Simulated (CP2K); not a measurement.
**Sn2H6: IPEA1-xTB**

What is the vertical electron affinity of Sn2H6 at IPEA1-xTB? 

Program for the calculation: CP2K 2026.2.

2 further runs of the same task are left out: 2 set aside as unsound or not needed.

### 1 The system as given

Sn2H6 has 8 atoms, charge 0, and is taken as a singlet. The shape comes from GFN2-xTB, which is rough for such elements, and wasn't checked as a minimum.

Bond lengths: Sn1–Sn5 2.712 Å, Sn1–H2 1.664 Å, Sn1–H3 1.664 Å, Sn1–H4 1.664 Å, Sn5–H6 1.664 Å, Sn5–H7 1.664 Å, Sn5–H8 1.664 Å. Some angles: Sn1–Sn5–H6 112.8°, Sn1–Sn5–H7 112.8°, Sn1–Sn5–H8 112.8°, H2–Sn1–Sn5 112.8°, H3–Sn1–Sn5 112.8°, H4–Sn1–Sn5 112.8°, H6–Sn5–H7 106.0°, H6–Sn5–H8 106.0°, H7–Sn5–H8 106.0°, H2–Sn1–H3 105.9°.

### 2 Energy and forces at IPEA1-xTB

The input, molecule.xyz:

```xyz
8

Sn    -0.845990     0.790250    -0.706020
H     -2.327780     0.966960     0.029340
H     -0.257170     2.330890    -0.923880
H     -1.158990     0.200110    -2.229640
Sn     0.845930    -0.790480     0.705910
H      2.315230    -0.995890    -0.046940
H      0.241940    -2.320380     0.955170
H      1.186840    -0.181460     2.216070
```

The input, molecule.inp:

```
&GLOBAL
 PROJECT molecule
 RUN_TYPE ENERGY_FORCE
 PRINT_LEVEL MEDIUM
&END GLOBAL

&FORCE_EVAL
 METHOD QUICKSTEP
 &DFT
  ! Quickstep
  &QS
   METHOD XTB
   EPS_DEFAULT 1.0E-10
   &XTB
    GFN_TYPE TBLITE
    &TBLITE
     METHOD IPEA1
    &END TBLITE
    CHECK_ATOMIC_CHARGES F
   &END XTB
  &END QS
  &POISSON
   PERIODIC NONE
   POISSON_SOLVER ANALYTIC
  &END POISSON
  &SCF
   SCF_GUESS ATOMIC
   EPS_SCF 1.0E-06
   MAX_SCF 150
   ADDED_MOS 8
   &DIAGONALIZATION
    ALGORITHM STANDARD
   &END DIAGONALIZATION
   &MIXING
    METHOD DIRECT_P_MIXING
    ALPHA 0.4
   &END MIXING
   &SMEAR ON
    METHOD FERMI_DIRAC
    ELECTRONIC_TEMPERATURE [K] 300
   &END SMEAR
  &END SCF
  &PRINT
   &MOMENTS
    PERIODIC F
    REFERENCE COM
    MAX_MOMENT 1
   &END MOMENTS
   &MO ON
    ENERGIES T
    OCCUPATION_NUMBERS T
    NDIGITS 6
    &EACH
     QS_SCF 0
    &END EACH
    ADD_LAST NUMERIC
   &END MO
   &HIRSHFELD OFF
   &END HIRSHFELD
  &END PRINT
 &END DFT
 ! structure
 &SUBSYS
  &CELL
   ABC 16.6 16.7 16.4
   PERIODIC NONE
  &END CELL
  &TOPOLOGY
   COORD_FILE_NAME molecule.xyz
   COORD_FILE_FORMAT XYZ
   &CENTER_COORDINATES
   &END CENTER_COORDINATES
  &END TOPOLOGY
 &END SUBSYS
 &PRINT
  &FORCES ON
  &END FORCES
 &END PRINT
&END FORCE_EVAL
```

The run is started by

```
$ OMP_NUM_THREADS=1 cp2k.psmp -i molecule.inp > molecule.out 2>&1
```

Output:

```text
CP2K| version string:                                       CP2K version 2026.2
[...]
 GLOBAL| Method name                                                        CP2K
[...]
 GLOBAL| Run type                                                   ENERGY_FORCE
[...]
                             - Atoms:                                          8
[...]
                             - Spherical basis functions:                     30
[...]
 Number of electrons:                                                         14
[...]
  *** SCF run converged in     6 steps ***
[...]
  Fermi energy:                                                -0.25147919643342
[...]
 TB_DIPOLE| Moment [Debye]          0.00005038      -0.00029874      -0.00004346
 TB_DIPOLE| Derivative [a.u.]       0.00000000       0.00000000       0.00000000
[...]
 ENERGY| Total FORCE_EVAL ( QS ) energy [hartree]             -8.309951681175940
 FORCES| Atomic forces [hartree/bohr]
 FORCES|   Atom     x               y               z               |f|
 FORCES|      1 -1.00036652E-02  9.35328480E-03 -8.34199906E-03   1.60357788E-02
 FORCES|      2  7.73644629E-03 -4.29505788E-04 -4.63846987E-03   9.03064113E-03
 FORCES|      3 -3.91815646E-03 -8.11384501E-03  7.04012992E-04   9.03781307E-03
 FORCES|      4  1.15286196E-03  3.89219164E-03  8.06966833E-03   9.03314969E-03
 FORCES|      5  1.00166508E-02 -9.33090888E-03  8.34314500E-03   1.60314448E-02
 FORCES|      6 -7.67325927E-03  6.00085403E-04  4.75402982E-03   9.04653580E-03
 FORCES|      7  4.00239553E-03  8.03446103E-03 -8.98636459E-04   9.02104658E-03
 FORCES|      8 -1.31327365E-03 -4.00576320E-03 -7.99175076E-03   9.03542509E-03
 FORCES| Sum    -8.30498864E-17  8.32667268E-17 -2.60208521E-17
 FORCES| Total atomic force                                       1.20447981E-16
[...]
```

Wall time 0.42 s (1 thread of Arm Neoverse N1, shared host); peak memory 0.14 GiB.

### 3 The doublet anion at the same level

molecule.xyz is that of step 2.

The input, calc.inp:

```
&GLOBAL
 PROJECT_NAME calc
 RUN_TYPE ENERGY_FORCE
 PRINT_LEVEL MEDIUM
&END GLOBAL

&FORCE_EVAL
 METHOD QS
 &DFT
  CHARGE -1
  MULTIPLICITY 2
  LSD T
  # Quickstep
  &QS
   METHOD XTB
   EPS_DEFAULT 1.0E-10
   &XTB
    GFN_TYPE TBLITE
    &TBLITE
     METHOD IPEA1
    &END TBLITE
    CHECK_ATOMIC_CHARGES F
   &END XTB
  &END QS
  &POISSON
   PERIODIC NONE
   POISSON_SOLVER ANALYTIC
  &END POISSON
  &SCF
   SCF_GUESS ATOMIC
   EPS_SCF 1.0E-06
   MAX_SCF 150
   ADDED_MOS 4
   &DIAGONALIZATION
    ALGORITHM STANDARD
   &END DIAGONALIZATION
   &MIXING
    METHOD DIRECT_P_MIXING
    ALPHA 0.4
   &END MIXING
   &SMEAR ON
    METHOD FERMI_DIRAC
    ELECTRONIC_TEMPERATURE [K] 300
   &END SMEAR
  &END SCF
  # extra output
  &PRINT
   &MOMENTS
    PERIODIC F
    REFERENCE COM
    MAX_MOMENT 1
   &END MOMENTS
   &MO ON
    ENERGIES T
    OCCUPATION_NUMBERS T
    NDIGITS 6
    &EACH
     QS_SCF 0
    &END EACH
    ADD_LAST NUMERIC
   &END MO
   &HIRSHFELD OFF
   &END HIRSHFELD
  &END PRINT
 &END DFT
 &SUBSYS
  # vacuum box
  &CELL
   ABC 16.6 16.7 16.4
   PERIODIC NONE
  &END CELL
  &TOPOLOGY
   COORD_FILE_NAME molecule.xyz
   COORD_FILE_FORMAT XYZ
   &CENTER_COORDINATES
   &END CENTER_COORDINATES
  &END TOPOLOGY
 &END SUBSYS
 &PRINT
  &FORCES ON
  &END FORCES
 &END PRINT
&END FORCE_EVAL
```

The run is started by

```
$ OMP_NUM_THREADS=1 cp2k.psmp -i calc.inp -o calc.out
```

Output:

```text
CP2K| version string:                                       CP2K version 2026.2
[...]
 GLOBAL| Method name                                                        CP2K
[...]
 GLOBAL| Run type                                                   ENERGY_FORCE
[...]
                             - Atoms:                                          8
[...]
                             - Spherical basis functions:                     30
[...]
 Number of electrons:                                                          8
[...]
  *** SCF run converged in    11 steps ***
[...]
  Fermi energy:                                                -0.07425897904423
[...]
 TB_DIPOLE| Moment [Debye]          0.00067619       0.00068420       0.00034762
 TB_DIPOLE| Derivative [a.u.]       0.00000000       0.00000000       0.00000000
[...]
 ENERGY| Total FORCE_EVAL ( QS ) energy [hartree]             -8.457708519898306
 FORCES| Atomic forces [hartree/bohr]
 FORCES|   Atom     x               y               z               |f|
 FORCES|      1 -1.00351158E-02  9.35440382E-03 -8.36917929E-03   1.60702079E-02
 FORCES|      2  9.90719040E-03 -5.61859849E-04 -5.94305923E-03   1.15666789E-02
 FORCES|      3 -5.00849601E-03 -1.03806729E-02  9.27448771E-04   1.15630257E-02
 FORCES|      4  1.49384010E-03  4.99155471E-03  1.03408694E-02   1.15793245E-02
 FORCES|      5  1.00274234E-02 -9.36969976E-03  8.35355678E-03   1.60661882E-02
 FORCES|      6 -9.82976436E-03  7.61692750E-04  6.07207694E-03   1.15790570E-02
 FORCES|      7  5.12356312E-03  1.03077721E-02 -1.14143551E-03   1.15673653E-02
 FORCES|      8 -1.67864082E-03 -5.10319089E-03 -1.02402778E-02   1.15638956E-02
 FORCES| Sum     1.24249569E-16  1.44849410E-16  8.32667268E-17
 FORCES| Total atomic force                                       2.08213004E-16
[...]
```

It took 0.44 s on 1 thread of Arm Neoverse N1, shared host; peak memory 0.14 GiB.

### 4 What came out

Level: IPEA1-xTB.

| quantity | value |
| --- | --- |
| singlet Sn2H6: total energy | -8.30995 Eh |
| singlet Sn2H6: dipole moment (from atomic charges alone) | 0.00 D |
| singlet Sn2H6: HOMO energy | -12.46 eV |
| singlet Sn2H6: LUMO energy | -5.93 eV |
| singlet Sn2H6: HOMO–LUMO gap | 6.53 eV |
| singlet Sn2H6: largest force on an atom | 0.825 eV/Å |
| doublet anion: total energy | -8.45771 Eh |
| doublet anion: HOMO energy (highest over α and β) | -2.13 eV |
| doublet anion: LUMO energy (lowest over α and β) | -1.89 eV |
| doublet anion: largest force on an atom | 0.826 eV/Å |
| vertical electron affinity (to the doublet anion) | 4.021 eV |

What this shows: At fixed nuclei the extra electron is bound by 4.02 eV (388 kJ/mol). The largest force (singlet Sn2H6) is 0.82 eV/Å: the shape isn't a stationary point for this species at this level. A minimal valence basis can't be trusted even for the sign of an electron affinity. No empirical shift is applied, and without it xTB methods put this difference several eV too high.
